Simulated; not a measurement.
Predict the output of the script below (Python API).

`methods.py`:
```python
from pathlib import Path
import logging
import sys

import dft as az
import numpy as np

logging.basicConfig(stream=sys.stdout, format="[%(levelname)s] %(message)s")
log = logging.getLogger("dft_job")
log.setLevel(logging.INFO)

BASIS = "def2-SVP"

geometry = (
    az.Crystal.molecule()
    .atom("C", (-0.166, 1.4795, -1.1893))
    .atom("Al", (0.5066, -0.1541, -0.4081))
    .atom("O", (1.4421, -1.0186, 0.8841))
    .atom("Si", (-0.0166, -1.6474, 1.249))
    .atom("H", (0.3421, 1.7557, -2.1495))
    .atom("H", (-0.0977, 2.3721, -0.4779))
    .atom("H", (-1.2631, 1.3883, -1.4316))
    .atom("H", (-0.1253, -3.0678, 0.8979))
    .atom("H", (-0.5336, -1.1539, 2.6083))
)

calc = geometry.calculation().basis(gaussian=BASIS)

log.info("functional    E (Ha)        dipole (D)   HOMO (eV)  LUMO (eV)")
for name in ["pbe", "b3lyp", "cam_b3lyp", "pbe0", "hse06"]:
    summary = calc.functional(name).forces().orbitals().run(threads=1, runs_dir="runs").report
    lines = Path(summary["orbitals_path"]).read_text().splitlines()
    field_of = lambda key: [line.split("=")[1].strip() for line in lines if line.startswith(key)]
    orbitals = [(27.211386 * float(e), s, float(n)) for e, s, n in zip(field_of("Ene="), field_of("Spin="), field_of("Occup="))]
    homo = max(e for e, _, n in orbitals if n > 0.5)
    lumo = min(e for e, _, n in orbitals if n < 0.5)
    dipole = 4.803205 * np.linalg.norm(summary["charge_distribution"]["dipole_moment_e_ang"])
    log.info(f"{name:10s} {summary['free_energy_ev'] / 27.211386246:14.6f} {dipole:9.3f} {homo:11.3f} {lumo:10.3f}")
```

Running `python methods.py` prints:
```text
[INFO] functional    E (Ha)        dipole (D)   HOMO (eV)  LUMO (eV)
[INFO] pbe           -647.574324     2.996      -4.248     -2.874
[INFO] b3lyp         -648.041544     3.061      -5.056     -2.330
[INFO] cam_b3lyp     -647.953300     3.158      -6.434     -1.145
[INFO] pbe0          -647.632100     3.171      -5.262     -2.143
[INFO] hse06         -647.613812     3.167      -4.870     -2.513
```

What to keep in mind:
- Total energies depend on the basis set; only differences at equal settings carry meaning.
- The geometry is a force-field or estimated start, not a minimum of this method, and the basis set is short of its limit. A lower total doesn't mark the better method: functionals have no common bound, and MP2 and coupled cluster aren't variational.
- b3lyp holds the VWN-RPA fit, as in Gaussian; the form of ORCA and Turbomole is b3lyp5.
- Levels such as HOMO and LUMO are orbital energies: with these approximate functionals they aren't the ionisation energy and electron affinity, and their gap isn't the fundamental gap.
- hse06 follows the composition of plane-wave codes, whose totals differ by tens of mHa, up to about 0.1 Ha, from the form usual in Gaussian-basis programs (wpbeh).
- The whole script took 18 s on 1 thread of Arm Neoverse V1, with other jobs on the host, peak memory 0.26 GiB.
